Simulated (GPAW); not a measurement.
# MoSe (P3m1) in GPAW: single point with PBE

Aim: the single point of MoSe with PBE.

Everything below comes from runs of GPAW 26.7.0. Logs are shortened: lines on timing, memory, paths and dates and some standing lists are left out, and cuts for length are marked. The log counts tension as positive stress, the text compression.

### 1 The structure

The structure is trigonal, space group P3m1 (No. 156). The conventional cell has a = 3.471 Å, b = 3.471 Å, c = 4.373 Å, α = 90.00°, β = 90.00°, γ = 120.00°. Around Mo (site symmetry 3m) lie 3 Se at 2.04 Å. Se (site symmetry 3m) has 3 Mo at 2.04 Å as nearest neighbours.

The cell was built by a generator and needn't be a form met in nature.

### 2 Single point, PBE

run.py reads:

```python
from ase.dft.bandgap import bandgap
from ase.io import read, write
from ase.units import GPa
from gpaw import GPAW, PW

atoms = read('POSCAR')

calc = GPAW(mode=PW(450),
            xc='PBE',
            kpts={'size': (7, 7, 5), 'gamma': True},
            occupations={'name': 'fermi-dirac', 'width': 0.05},
            nbands=20,
            maxiter=120,
            txt='gpaw.txt')
atoms.calc = calc
energy = atoms.get_potential_energy()
forces = atoms.get_forces()
stress = atoms.get_stress()
calc.write('gs.gpw')
write('result.traj', atoms)
print(f'Energy: {energy:.6f} eV')
print('Forces (eV/A):')
print(forces.round(4))
print('Stress (GPa):', (stress / GPa).round(3))
print('Fermi level:', round(calc.get_fermi_level(), 4), 'eV')
print(f'Gap: {bandgap(calc)[0]:.4f} eV, direct: {bandgap(calc, direct=True)[0]:.4f} eV')
```

POSCAR reads:

```
MoSe
1.0
    3.4706685925      0.0000000000      0.0000000000
   -1.7353342963      3.0056871692      0.0000000000
    0.0000000000      0.0000000000      4.3727953400
Mo Se
1 1
Direct
    0.6666666700      0.3333333300      0.0254445500
    0.3333333367      0.6666666633      0.1184304700
```

Potentials or basis: GPAW PAW data sets (gpaw-data 1.2.1), pw.

Run with:

```
OMP_NUM_THREADS=1 python run.py
```

gpaw.txt:

```text
__  _  _
 | _ |_)|_||  |
 |__||  | ||/\| - 26.7.0

Input parameters:
  mode=PW(ecut=450.00000000000006),
  kpts=MonkhorstPack(size=(7, 7, 5), gamma=True),
  maxiter=120,
  nbands=20,
  occupations=Occupations(name='fermi-dirac', width=0.05),
  xc=XC(name='PBE')

Diagonalizing LCAO Hamiltonian
Converting LCAO to pw mode

        Se

           Mo

Atoms  # Å, Bohr magnetons
|   | symbol |        x |        y |        z |    initial magnetic moments |
|---|--------|----------|----------|----------|-----------------------------|
| 0 |     Mo | 1.735334 | 1.001896 | 0.111264 | ( 0.0000,  0.0000,  0.0000) |
| 1 |     Se | 0.000000 | 2.003791 | 0.517872 | ( 0.0000,  0.0000,  0.0000) |

Unit cell  # Å
| periodic |         x |        y |        z |  lengths |     angles |
|----------|-----------|----------|----------|----------|------------|
|      yes |  3.470669 | 0.000000 | 0.000000 | 3.470669 |  90.000000 |
|      yes | -1.735334 | 3.005687 | 0.000000 | 3.470669 |  90.000000 |
|      yes |  0.000000 | 0.000000 | 4.372795 | 4.372795 | 120.000000 |

Number of symmetries: 6
Symmetry operations  # r_c * U_cc + t_c -> r_c
|   | kind |            matrix            |
|---|------|------------------------------|
| 0 |  σ   |  1, 1, 0,  0,-1, 0,  0, 0, 1 |
| 1 |  E   |  1, 0, 0,  0, 1, 0,  0, 0, 1 |
| 2 |  C3  |  0, 1, 0, -1,-1, 0,  0, 0, 1 |
| 3 |  σ   |  0,-1, 0, -1, 0, 0,  0, 0, 1 |
| 4 |  σ   | -1, 0, 0,  1, 1, 0,  0, 0, 1 |
| 5 |  C3  | -1,-1, 0,  1, 0, 0,  0, 0, 1 |

BZ-sampling:
  Number of BZ points: 245
  Number of IBZ points: 32

  Monkhorst-Pack size: [7, 7, 5]
  Monkhorst-Pack shift: [0, 0, 0]

K-points  # in reciprocal-cell coordinates
|     |                                coordinates |     weight |
|-----|--------------------------------------------|------------|
|   0 | (  0.00000000,   0.00000000,   0.00000000) | 0.00408163 |
|   1 | (  0.00000000,   0.00000000,   0.20000000) | 0.00816327 |
|   2 | (  0.00000000,   0.00000000,   0.40000000) | 0.00816327 |
|   3 | (  0.14285714,   0.00000000,  -0.40000000) | 0.02448980 |
|   4 | (  0.14285714,   0.00000000,  -0.20000000) | 0.02448980 |
|   5 | (  0.14285714,   0.00000000,   0.00000000) | 0.02448980 |
|   6 | (  0.14285714,   0.00000000,   0.20000000) | 0.02448980 |
|   7 | (  0.14285714,   0.00000000,   0.40000000) | 0.02448980 |
|   8 | (  0.28571429,  -0.14285714,   0.00000000) | 0.02448980 |
|   9 | (  0.28571429,  -0.14285714,   0.20000000) | 0.04897959 |
| ... |                                            |            |
|  31 | (  0.42857143,   0.42857143,   0.40000000) | 0.04897959 |

Plane wave coefficients: 1002
Cutoff: 450.00000000000006 eV

Spin-components: 1 (collinear spins)
Bands:           20
Projectors:      11
Spin-degeneracy: 2
Datatype:        complex128

Parallelization:
  kpt:    1
  domain: 1
  band:   1

Density:
  Valence electrons: 20.0
  Components: 1
  Grid points: [18 18 24]
  Charge: 0.0  # |e|

Potential:
  Grid points: [18 18 24]

species:
  Mo:
    name:    Molybdenum
    Z:       42.0
    valence: 14
    core:    28
    charge:  0.0  # [|e|]
    compensation charges:
      type: gauss
      rc: 0.38  # [Å]
      lmax: 2
    cutoffs:
      filter: 2.16  # [Å]
      core: 1.42  # [Å]
    projectors
    | kind |    occ | energy [eV] | rcut [Å] |
    |------|--------|-------------|----------|
    |   4s |  2.000 |     -64.307 |    1.238 |
    |   5s |  1.000 |      -4.084 |    1.238 |
    |   4p |  6.000 |     -38.491 |    1.296 |
    |   5p |  0.000 |      -1.044 |    1.296 |
    |   4d |  5.000 |      -3.754 |    1.296 |
    |    d |        |      23.458 |    1.296 |

    Using partial waves for Mo as LCAO basis

  Se:
    name:    Selenium
    Z:       34.0
    valence: 6
    core:    28
    charge:  0.0  # [|e|]
    compensation charges:
      type: gauss
      rc: 0.27  # [Å]
      lmax: 2
    cutoffs:
      filter: 1.77  # [Å]
      core: 2.67  # [Å]
    projectors
    | kind |    occ | energy [eV] | rcut [Å] |
    |------|--------|-------------|----------|
    |   4s |  2.000 |     -17.277 |    0.847 |
    |   4p |  4.000 |      -6.512 |    1.005 |
    |    s |        |       9.935 |    0.847 |
    |    p |        |      20.699 |    1.005 |
    |    d |        |       0.000 |    0.847 |

    Using partial waves for Se as LCAO basis

Reference energy: -176237.604762  # eV

eigensolver:
  PPCG
  Converge bands: occupied
  niter=2

density mixing:
  MSR1-Mixer
  Pratt-step length: 0.05
  Maximum mixing coefficient: 0.75
  Old densities: 10
  SVD Regularization: 0.005
  Good broyden scale: 1.0
  Trust region scale: 1.0
  Backstep threshold: 4.0
  History deletion threshold: 6.0
  Fourier metric: weight=20.0, sigma=0.015

occupation numbers:
  Fermi-Dirac:
    width: 0.0500  # eV

poisson solver:
  ecut: 3600.0000000000005  # eV

xc functional:
  name: PBE with 2 nearest neighbor stencil

convergence criteria:
- Maximum [total energy] change in last 3 cyles: 0.0005 eV / valence electron
- Maximum integral of absolute [dens]ity change: 0.0001 electrons / valence electron
- Maximum integral of absolute [eigenst]ate change: 4e-08 eV^2 / valence electron
maximum number of iterations: 120

SCF iterations
|iter     | |      energy | eigst |  dens |
|---------|-|-------------|-------|-------|
|iter:   1| |   -8.645101 | +0.54 |       |
|iter:   2| |   -8.551871 | -1.58 | -1.16 |
|iter:   3| |   -8.248596 | -1.52 | -1.21 |
|iter:   4| |   -8.255319 | -2.71 | -1.74 |
|iter:   5| |   -8.258677 | -3.33 | -2.15 |
|iter:   6| |   -8.258756c| -4.47 | -2.59 |
|iter:   7| |   -8.258945c| -4.95 | -2.95 |
|iter:   8| |   -8.258937c| -6.45 | -3.70 |
|iter:   9| |   -8.258937c| -7.34 | -4.21c|
|iter:  10| |   -8.258937c| -7.93c| -4.79c|

Converged in 10 steps
Energy contributions relative to reference atoms: (reference = -176237.604762)

Energy contributions:
  Kinetic:          79.741764
  Coulomb:         -66.463551
  Zero:             -0.786204
  External:          0.000000
  Xc:              -20.732245
  Entropy:          -0.037401
  Spinorbit:         0.000000
  ----------------------------
  Free energy:      -8.277637
  Extrapolated:     -8.258937

dipole moment: (0.620145, -0.358026, -20.274430)  # |e|*Ang

Fermi level: 7.029
Eigenvalues  # (at kpt = [0.000, 0.000, 0.000])
| band index |      eig [eV] | occ [0-2] |
|------------|---------------|-----------|
|          0 |       -53.106 |     2.000 |
|          1 |       -27.779 |     2.000 |
|          2 |       -27.779 |     2.000 |
|          3 |       -27.084 |     2.000 |
|          4 |        -8.358 |     2.000 |
|          5 |         0.628 |     2.000 |
[... 9 lines left out ...]
|         15 |        18.742 |     0.000 |
|         16 |        18.742 |     0.000 |
|        ... |               |           |
|         19 |        22.153 |     0.000 |

No gap
No difference between direct/indirect transitions

Forces  # eV/Ang
|        x |       y |        z |
|----------|---------|----------|
| -0.00000 | 0.00000 | -6.16538 |  # Mo   0
|  0.00000 | 0.00000 |  6.16502 |  # Se   1

Stress tensor  # eV/Ang^3
|         x |         y |         z |
|-----------|-----------|-----------|
| -0.631253 | -0.000000 | -0.000000 |
| -0.000000 | -0.631253 |  0.000000 |
| -0.000000 |  0.000000 | -0.011384 |

# Writing to gs.gpw (mode='')
```

It took 12 s on 1 thread of Arm Neoverse V2, shared host; peak memory 0.14 GiB.

What came out:

- Free energy: -8.2776 eV
- Pressure: 68.0 GPa
- Largest force: 6.165 eV/Å
- Band gap on the k mesh: none (metal or under the smearing width)

Forces in eV/Å, atoms in the order of the input:
```
Mo   0.000  0.000 -6.165
Se   0.000  0.000  6.165
```

Levels at points of the mesh, in eV from the Fermi level:
```
           k point  band 7  band 8  band 9  band 10  band 11  band 12  band 13  band 14
(0.00, 0.00, 0.00)   -6.40   -4.58   -0.75     0.09     0.09     4.48     7.17     8.28
```

Caveat: the cutoff is short for stress and forces, so pressures can be off by a GPa or more; the pressure on the cell as given is tens of GPa; this functional lacks dispersion, which binds the layers, so the pressure and a relaxed spacing across them are unreliable.
